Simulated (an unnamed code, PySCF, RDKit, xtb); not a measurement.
# Isomers of C4H9BFN, a sample narrowed down, part 2 of 2

A sample of isomers of C4H9BFN is drawn. Aim: find which of them has the lowest free energy at 298.15 K, then its properties. The sample is small against all isomers, and the most stable one of this formula need not be in it.

xtb, the unnamed code and PySCF; isolated molecules.

## 11. c634a at CCSD(T)/def2-SVP

Input file input.yaml:

```yaml
crystal:
  periodic: [false, false, false]
  atoms:
    - {symbol: C, position_ang: [-1.068056, -1.414411, 0.501502]}
    - {symbol: C, position_ang: [-0.196054, -1.429784, 1.748946]}
    - {symbol: C, position_ang: [0.247873, 0.019066, 1.829900]}
    - {symbol: C, position_ang: [0.456607, 0.415241, 0.374605]}
    - {symbol: B, position_ang: [-0.373569, -0.586890, -1.793917]}
    - {symbol: F, position_ang: [-0.785806, 0.768659, 2.362994]}
    - {symbol: N, position_ang: [-0.346033, -0.527540, -0.407007]}
    - {symbol: H, position_ang: [-1.052713, -1.429941, -2.333794]}
    - {symbol: H, position_ang: [0.291847, 0.203156, -2.425035]}
    - {symbol: H, position_ang: [-1.217153, -2.401332, 0.044441]}
    - {symbol: H, position_ang: [-2.060136, -0.996358, 0.747197]}
    - {symbol: H, position_ang: [-0.716354, -1.747771, 2.662663]}
    - {symbol: H, position_ang: [0.683731, -2.076196, 1.599088]}
    - {symbol: H, position_ang: [1.137115, 0.187793, 2.457278]}
    - {symbol: H, position_ang: [0.131474, 1.457522, 0.233161]}
    - {symbol: H, position_ang: [1.519212, 0.349834, 0.092872]}
basis:
  gaussian: {orbitals: def2-SVP}
correlation: {method: ccsd_t, frozen_orbitals: {H: 0, F: 1, "N": 1, C: 1, B: 1}}
magnetization: {spin_polarized: false, initial_magnetization: 0}
```

On the command line:

```bash
$ dft run input.yaml --threads 4 --pin off --max-ram 7830MiB --events-out events.jsonl --progress --plain --runs-dir runs
```

The log of the run (excerpt; [...] marks lines left out):

```text
Warning: RAYON_NUM_THREADS=4 ignored (pool sized by the plan → 4); use --threads N
Functional definition: HF
  name "HF"
[...]
1464 factors; integrals over basis functions are off by at most 1.3e-3 eV
[...]
mean field -9117.29721895 eV, -335.0544928703 hartree, gradient 7.9e-6 eV, S^2 0.000000; 0 other end points of the search recorded, 0 dependent functions left out
7 core orbitals not correlated: weight in the atoms' cores, before any rotation towards them, 1.000 or more for the frozen orbitals, at most 0.000 for the correlated occupied ones
reference -9117.29721895 eV, -335.0544928703 hartree; 20, 20 occupied and 116, 116 virtual orbitals, 1464 factors
second order -26.89507581 eV of doubles, -0.00000000 eV of singles
cycle   1  -27.85388522 eV  change   -9.6e-1 eV  update   1.1e-1
[...]
cycle   9  -28.71103935 eV  change   -2.3e-5 eV  update   2.7e-5
perturbative correction -0.85442185 eV, -0.0313994238 hartree
Total energy: -9146.86268015 eV, -336.1410035292 hartree
```

It took 34 s on 4 threads of Arm Neoverse V1, shared host; peak memory 1.3 GiB.

## 12. Putting it together

Energies in kcal/mol from c861b; G adds the thermal terms to the CCSD(T)/def2-SVP + MP2/def2-TZVPP - MP2/def2-SVP energy. The columns left of the relaxed level are at the tight-binding geometries.

| label | SMILES | spin | GFN2-xTB | HF/STO-3G | r2SCAN-D4/def2-SVP | PBE0-D3(BJ)/def2-SVP | HF/def2-SVP | MP2/def2-SVP | CCSD(T)/def2-SVP + MP2/def2-TZVPP - MP2/def2-SVP | G | share at equilibrium | T1 |
| --- | --- | --- | --- | --- | --- | --- | --- | --- | --- | --- | --- | --- |
| c861b | NB1CC[C@H](F)C1 | singlet | 0.0 | 0.0 | 0.0 | 0.0 | 0.0 | 0.0 | 0.0 | 0.0 | 100.0 % | 0.011 |
| c634a | BN1CC[C@H](F)C1 | singlet | -11.6 | 14.5 | 28.6 | 27.2 | 25.1 | 25.6 | 26.1 | 24.9 | < 0.1 % | 0.012 |
| c966d | NB[C@H]1C[C@@H](F)C1 | singlet | 11.4 | 30.4 | 30.4 | 28.5 | 28.6 | 27.7 | 26.9 | 25.3 | < 0.1 % | 0.011 |

Lowest found: c861b, `NB1CC[C@H](F)C1`, a singlet. Bond lengths: C1–C2 1.533 Å, C2–C3 1.525 Å, C3–C4 1.521 Å, C1–B5 1.592 Å, C4–B5 1.588 Å, C3–F6 1.379 Å, B5–N7 1.393 Å, N7–H8 1.011 Å, N7–H9 1.011 Å, C1–H10 1.107 Å, C1–H11 1.101 Å, C2–H12 1.104 Å, C2–H13 1.101 Å, C3–H14 1.107 Å, C4–H15 1.100 Å, C4–H16 1.107 Å. Some angles: C1–C2–C3 104.8°, C2–C1–B5 102.9°, C2–C3–C4 105.9°, C2–C3–F6 111.5°, C4–C3–F6 113.0°, C3–C4–B5 102.6°, C1–B5–C4 107.5°, C1–B5–N7 126.3°, C4–B5–N7 126.2°, C1–C2–H12 110.4°.

```xyz
16

C    -0.6696    0.5626   -0.3585
C    -0.3142    0.1264   -1.7844
C     1.0896   -0.4588   -1.6756
C     1.0948   -1.2985   -0.4073
B     0.1054   -0.4971    0.5422
F     1.4244   -1.1805   -2.8023
N    -0.0586   -0.6908    1.9116
H     0.4806   -1.3591    2.4458
H    -0.7331   -0.1785    2.4642
H    -0.2400    1.5608   -0.1474
H    -1.7523    0.6539   -0.1791
H    -0.9812   -0.6886   -2.1155
H    -0.3770    0.9231   -2.5417
H     1.8290    0.3605   -1.5893
H     2.0999   -1.5353   -0.0275
H     0.6050   -2.2622   -0.6481
```

## 13. Density, orbitals and dipole (PBE0/def2-SVPD)

Input file input.yaml:

```yaml
basis:
  gaussian: {orbitals: def2-SVPD}
crystal:
  periodic: [false, false, false]
  atoms:
    - {symbol: C, position_ang: [-0.669624, 0.562577, -0.358487]}
    - {symbol: C, position_ang: [-0.314205, 0.126368, -1.784388]}
    - {symbol: C, position_ang: [1.089631, -0.458773, -1.675568]}
    - {symbol: C, position_ang: [1.094793, -1.298487, -0.407329]}
    - {symbol: B, position_ang: [0.105443, -0.497148, 0.542227]}
    - {symbol: F, position_ang: [1.424388, -1.180476, -2.802296]}
    - {symbol: N, position_ang: [-0.058573, -0.690841, 1.911569]}
    - {symbol: H, position_ang: [0.480604, -1.359073, 2.445796]}
    - {symbol: H, position_ang: [-0.733112, -0.178455, 2.464208]}
    - {symbol: H, position_ang: [-0.239976, 1.560845, -0.147366]}
    - {symbol: H, position_ang: [-1.752268, 0.653862, -0.179097]}
    - {symbol: H, position_ang: [-0.981227, -0.688589, -2.115467]}
    - {symbol: H, position_ang: [-0.377034, 0.923058, -2.541726]}
    - {symbol: H, position_ang: [1.828968, 0.360533, -1.589341]}
    - {symbol: H, position_ang: [2.099940, -1.535273, -0.027538]}
    - {symbol: H, position_ang: [0.605033, -2.262158, -0.648099]}
hamiltonian: {xc: pbe0}
output: {forces: true, orbitals: {seedname: orbitals}}
```

On the command line:

```bash
$ dft run input.yaml --threads 4 --pin off --max-ram 7830MiB --events-out events.jsonl --progress --plain --runs-dir runs
```

The log of the run (excerpt; [...] marks lines left out):

```text
Warning: RAYON_NUM_THREADS=4 ignored (pool sized by the plan → 4); use --threads N
[... 2 set-up lines as earlier in the session ...]
[...]
1771 factors; their error is unknown
[...]
mean field -9163.35641396 eV, -336.7471370671 hartree, gradient 3.0e-5 eV, S^2 0.000000; 0 other end points of the search recorded, 0 dependent functions left out
[...]
reference -9163.35645565 eV, -336.7471385989 hartree; 27, 27 occupied and 188, 188 virtual orbitals, 1771 factors
[...]
Atom 11 at    -0.981227    -0.688589    -2.115467 Å, force     0.009411     0.046776     0.019942 eV/Å
Atom 12 at    -0.377034     0.923058    -2.541726 Å, force     0.013835    -0.033205     0.055794 eV/Å
Atom 13 at     1.828968     0.360533    -1.589341 Å, force    -0.019668    -0.083021    -0.066159 eV/Å
Atom 14 at     2.099940    -1.535273    -0.027538 Å, force    -0.041650     0.030283    -0.022640 eV/Å
Atom 15 at     0.605033    -2.262158    -0.648099 Å, force     0.020918     0.032098     0.020360 eV/Å
Dipole moment:    -0.187972     0.137389     0.688538 e Å
```

It took 6 s on 4 threads of Arm Neoverse V1, shared host; peak memory 0.68 GiB.

## 14. Electronic excitations (TD-PBE0/def2-SVPD)

An in-house driver calls PySCF's response routines at TD-PBE0/def2-SVPD; it has no typed input.

The log of the run:

```text
coarse grid: 13160 points
cycle   1  E = -336.6254279280  dE =  7.346e-01  |g| = 5.893e-01  |ddm| = 5.620e+00
cycle   2  E = -336.5980292045  dE =  2.740e-02  |g| = 7.229e-01  |ddm| = 1.508e+00
cycle   3  E = -336.7033245334  dE = -1.053e-01  |g| = 6.049e-02  |ddm| = 7.563e-01
cycle   4  E = -336.7037814538  dE = -4.569e-04  |g| = 3.481e-02  |ddm| = 9.158e-02
cycle   5  E = -336.7040455210  dE = -2.641e-04  |g| = 4.598e-03  |ddm| = 5.202e-02
cycle   6  E = -336.7040503188  dE = -4.798e-06  |g| = 9.806e-04  |ddm| = 1.288e-02
final grid: 126984 points
cycle   7  E = -336.7471963901  dE = -3.742e-05  |g| = 9.274e-03  |ddm| = 1.256e-01
cycle   8  E = -336.7471820360  dE =  1.435e-05  |g| = 1.257e-02  |ddm| = 2.431e-02
cycle   9  E = -336.7472166317  dE = -3.460e-05  |g| = 1.042e-03  |ddm| = 1.415e-02
cycle  10  E = -336.7472168188  dE = -1.871e-07  |g| = 2.238e-04  |ddm| = 1.298e-03
cycle  11  E = -336.7472168270  dE = -8.220e-09  |g| = 4.616e-05  |ddm| = 3.934e-04
cycle  12  E = -336.7472168273  dE = -3.437e-10  |g| = 2.593e-05  |ddm| = 1.078e-04
converged SCF energy = -336.7472168273

Static polarisability (au): isotropic 68.467, principal 57.500 68.983 78.917

Singlet excitations
state   eV       nm        f      main configurations
  1   7.0474    175.9   0.00065   H->L+1 0.94
  2   7.2024    172.1   0.02355   H-1->L 0.78, H->L 0.19
  3   7.3071    169.7   0.02218   H->L 0.80, H-1->L 0.18
  4   7.9820    155.3   0.11324   H-1->L+1 0.70, H-2->L 0.12, H-2->L+1 0.10
  5   8.0272    154.5   0.03295   H-2->L 0.83, H-1->L+1 0.12
  6   8.0589    153.8   0.03649   H-2->L+1 0.84, H-1->L+1 0.08
  7   8.1914    151.4   0.00187   H->L+2 0.48, H-3->L+1 0.42
  8   8.2414    150.4   0.02165   H->L+2 0.47, H-3->L+1 0.47

Triplet excitations (Tamm-Dancoff, eV): 6.4370 6.5003 6.9385
```

The roots found:

| excited state | energy (eV) | strength |
| --- | --- | --- |
| 1 | 7.047 | 0.0006 |
| 2 | 7.202 | 0.0236 |
| 3 | 7.307 | 0.0222 |
| 4 | 7.982 | 0.1132 |
| 5 | 8.027 | 0.0330 |
| 6 | 8.059 | 0.0365 |
| 7 | 8.191 | 0.0019 |
| 8 | 8.241 | 0.0216 |

## 15. NMR shieldings (GIAO PBE0/pcSseg-1)

An in-house driver calls PySCF's response routines at GIAO PBE0/pcSseg-1; it has no typed input.

The log of the run:

```text
coarse grid: 13160 points
cycle   1  E = -336.8050581959  dE =  7.974e-01  |g| = 6.236e-01  |ddm| = 3.399e+00
cycle   2  E = -336.7816313909  dE =  2.343e-02  |g| = 7.548e-01  |ddm| = 1.041e+00
cycle   3  E = -336.8870201175  dE = -1.054e-01  |g| = 5.924e-02  |ddm| = 5.592e-01
cycle   4  E = -336.8874575265  dE = -4.374e-04  |g| = 3.559e-02  |ddm| = 6.640e-02
cycle   5  E = -336.8877277881  dE = -2.703e-04  |g| = 4.551e-03  |ddm| = 3.249e-02
cycle   6  E = -336.8877319549  dE = -4.167e-06  |g| = 1.320e-03  |ddm| = 4.861e-03
final grid: 126984 points
cycle   7  E = -336.9310063678  dE = -4.206e-05  |g| = 9.064e-03  |ddm| = 2.876e-02
cycle   8  E = -336.9309942496  dE =  1.212e-05  |g| = 1.207e-02  |ddm| = 1.668e-02
cycle   9  E = -336.9310255471  dE = -3.130e-05  |g| = 1.032e-03  |ddm| = 9.239e-03
cycle  10  E = -336.9310257054  dE = -1.582e-07  |g| = 2.466e-04  |ddm| = 9.068e-04
cycle  11  E = -336.9310257142  dE = -8.833e-09  |g| = 4.671e-05  |ddm| = 1.539e-04
cycle  12  E = -336.9310257145  dE = -3.325e-10  |g| = 2.527e-05  |ddm| = 4.844e-05
converged SCF energy = -336.9310257145

GIAO shielding tensors (ppm)
atom      isotropic    diamagn.    paramagn.     s11        s22        s33       span
  0 C      168.821     252.437     -83.615    157.956    169.852    178.656     20.700
  1 C      148.738     247.989     -99.252    126.264    150.496    169.453     43.189
  2 C       88.099     247.264    -159.165     40.635     75.592    148.071    107.436
  3 C      155.076     253.923     -98.846    139.336    154.352    171.541     32.205
  4 B       51.048     192.416    -141.368     22.997     26.192    103.953     80.956
  5 F      370.042     468.434     -98.391    346.690    378.001    385.436     38.747
  6 N      165.793     315.541    -149.748     77.430    209.561    210.388    132.958
  7 H       27.495      29.480      -1.985     22.109     25.042     35.336     13.227
  8 H       27.621      30.442      -2.821     22.405     25.093     35.366     12.961
  9 H       30.741      31.494      -0.753     26.139     29.030     37.053     10.914
 10 H       30.384      31.262      -0.878     26.002     28.633     36.518     10.516
 11 H       29.825      30.315      -0.490     26.534     28.504     34.436      7.902
 12 H       29.226      29.352      -0.126     25.056     27.429     35.192     10.136
 13 H       26.598      30.452      -3.853     24.034     27.110     28.650      4.616
 14 H       29.854      30.278      -0.424     26.052     28.427     35.083      9.031
 15 H       30.254      30.227       0.026     26.810     28.931     35.020      8.210
```

Isotropic shieldings, averaged over atoms that the bond graph makes equivalent (absolute, not shifts):

| atoms | shielding (ppm) |
| --- | --- |
| C1 | 168.8 |
| C2 | 148.7 |
| C3 | 88.1 |
| C4 | 155.1 |
| B5 | 51.0 |
| F6 | 370.0 |
| N7 | 165.8 |
| H8, H9 | 27.56 |
| H10, H11 | 30.56 |
| H12, H13 | 29.53 |
| H14 | 26.60 |
| H15, H16 | 30.05 |

## 16. The cation at the same geometry (PBE0/def2-SVPD)

Changes to input.yaml since step 13:

```diff
@@ -11,3 +11,3 @@
     - {symbol: F, position_ang: [1.424388, -1.180476, -2.802296]}
-    - {symbol: N, position_ang: [-0.058573, -0.690841, 1.911569]}
+    - {symbol: "N", position_ang: [-0.058573, -0.690841, 1.911569]}
     - {symbol: H, position_ang: [0.480604, -1.359073, 2.445796]}
@@ -21,3 +21,4 @@
     - {symbol: H, position_ang: [0.605033, -2.262158, -0.648099]}
+total_charge: 1
+magnetization: {spin_polarized: true, initial_magnetization: 1}
 hamiltonian: {xc: pbe0}
-output: {forces: true, orbitals: {seedname: orbitals}}
```

On the command line:

```bash
$ dft run input.yaml --threads 4 --pin off --max-ram 7830MiB --events-out events.jsonl --progress --plain --runs-dir runs
```

The log of the run (excerpt; [...] marks lines left out):

```text
Warning: RAYON_NUM_THREADS=4 ignored (pool sized by the plan → 4); use --threads N
[... 2 set-up lines as earlier in the session ...]
[...]
1771 factors; their error is unknown
[...]
mean field -9153.20908817 eV, -336.3742297223 hartree, gradient 6.3e-6 eV, S^2 0.753809; 7 other end points of the search recorded, 0 dependent functions left out
reference -9153.20912665 eV, -336.3742311364 hartree; 27, 26 occupied and 188, 189 virtual orbitals, 1771 factors
Total energy: -9153.20912665 eV, -336.3742311364 hartree
```

Run time: 31 s. Hardware: 4 threads of Arm Neoverse V1, shared host; peak memory 1.2 GiB.

Difference from the parent: 10.15 eV.

## 17. The anion at the same geometry (PBE0/def2-SVPD)

Changes to input.yaml since step 16:

```diff
@@ -1,3 +1 @@
-basis:
-  gaussian: {orbitals: def2-SVPD}
 crystal:
@@ -21,4 +19,12 @@
     - {symbol: H, position_ang: [0.605033, -2.262158, -0.648099]}
-total_charge: 1
-magnetization: {spin_polarized: true, initial_magnetization: 1}
-hamiltonian: {xc: pbe0}
+basis:
+  gaussian:
+    orbitals: def2-SVPD
+magnetization:
+  spin_polarized: true
+  initial_magnetization: 1
+hamiltonian:
+  xc: {name: PBE0}
+total_charge: -1
+scf:
+  lower_state_search: "off"
```

On the command line:

```bash
$ dft run input.yaml --threads 4 --pin off --max-ram 7830MiB --events-out events.jsonl --progress --plain --runs-dir runs
```

The log of the run (excerpt; [...] marks lines left out):

```text
Warning: RAYON_NUM_THREADS=4 ignored (pool sized by the plan → 4); use --threads N
[... 2 set-up lines as earlier in the session ...]
[...]
1771 factors; their error is unknown
[...]
a density is far from that of the atoms, so the factors are made again for it
2185 factors; integrals over basis functions are off by at most 9.3e-4 eV
[...]
mean field -9162.30949622 eV, -336.7086635496 hartree, gradient 2.3e-6 eV, S^2 0.750125; 0 other end points of the search recorded, 0 dependent functions left out
reference -9162.30953862 eV, -336.7086651079 hartree; 28, 27 occupied and 187, 188 virtual orbitals, 2185 factors
Total energy: -9162.30953862 eV, -336.7086651079 hartree
Checks for a lower state left out: stability, starts, cluster_reference, orbital_swaps, neighbouring_geometries, increment
```

Run time: 11 s. Hardware: 4 threads of Arm Neoverse V1, shared host; peak memory 0.79 GiB.

Parent less the species with the added electron: -1.05 eV. The extra electron isn't bound at this geometry, so the number measures the basis, not the molecule.

## 18. The triplet at the same geometry (PBE0/def2-SVPD)

Changes to input.yaml since step 17:

```diff
@@ -9,3 +9,3 @@
     - {symbol: F, position_ang: [1.424388, -1.180476, -2.802296]}
-    - {symbol: "N", position_ang: [-0.058573, -0.690841, 1.911569]}
+    - {symbol: N, position_ang: [-0.058573, -0.690841, 1.911569]}
     - {symbol: H, position_ang: [0.480604, -1.359073, 2.445796]}
@@ -24,7 +24,4 @@
   spin_polarized: true
-  initial_magnetization: 1
+  initial_magnetization: 2
 hamiltonian:
-  xc: {name: PBE0}
-total_charge: -1
-scf:
-  lower_state_search: "off"
+  xc: pbe0
```

On the command line:

```bash
$ dft run input.yaml --threads 4 --pin off --max-ram 7830MiB --events-out events.jsonl --progress --plain --runs-dir runs
```

The log of the run (excerpt; [...] marks lines left out):

```text
Warning: RAYON_NUM_THREADS=4 ignored (pool sized by the plan → 4); use --threads N
[... 2 set-up lines as earlier in the session ...]
[...]
1771 factors; their error is unknown
[...]
mean field -9156.90634949 eV, -336.5101015697 hartree, gradient 3.1e-5 eV, S^2 2.006120; 5 other end points of the search recorded, 0 dependent functions left out
reference -9156.90639170 eV, -336.5101031208 hartree; 28, 26 occupied and 187, 189 virtual orbitals, 1771 factors
Total energy: -9156.90639170 eV, -336.5101031208 hartree
```

It took 27 s on 4 threads of Arm Neoverse V1, shared host; peak memory 0.87 GiB.

It lies 6.45 eV above the singlet.

## 19. Outcome

This closing draws on all 2 parts.

| quantity | value |
| --- | --- |
| lowest structure found | NB1CC[C@H](F)C1, singlet |
| next finalist | BN1CC[C@H](F)C1, singlet, 24.9 kcal/mol higher in G |
| share at equilibrium, among the finalists | 100.0 % |
| funnel | 23 starts, 20 minima at GFN2-xTB, 7 screening runs, 3 relaxed, 3 ranked |
| dipole moment (PBE0/def2-SVPD) | 3.49 D |
| HOMO energy (PBE0/def2-SVPD) | -8.18 eV |
| LUMO energy (PBE0/def2-SVPD) | 0.16 eV |
| HOMO–LUMO gap (PBE0/def2-SVPD) | 8.35 eV |
| lowest excitation (TD-PBE0/def2-SVPD) | 7.05 eV (f = 0.001) |
| strongest of the states computed, same level | 7.98 eV (f = 0.113) |
| lowest triplet excitation, same level, Tamm-Dancoff | 6.44 eV |
| vertical ionisation energy | 10.15 eV |
| vertical electron affinity | -1.05 eV (unbound: the value depends on the basis) |
| vertical triplet less singlet | +6.45 eV |

**Reading.** The search ends on `NB1CC[C@H](F)C1`. Among the finalists first place is clear (24.9 kcal/mol); structures outside the list aren't covered. HF/STO-3G, r2SCAN-D4/def2-SVP, PBE0-D3(BJ)/def2-SVP, HF/def2-SVP and MP2/def2-SVP already put its bonding pattern lowest among the structures in one piece; GFN2-xTB favours the singlet BN1CC[C@H](F)C1. One minimum inside the window was never screened. The search is not exhaustive (a finite list of starts, one conformer a finalist), so a lower isomer can't be ruled out. Only 8 drawn patterns were tried, so whole families of isomers are missing, and the result ranks this sample alone.
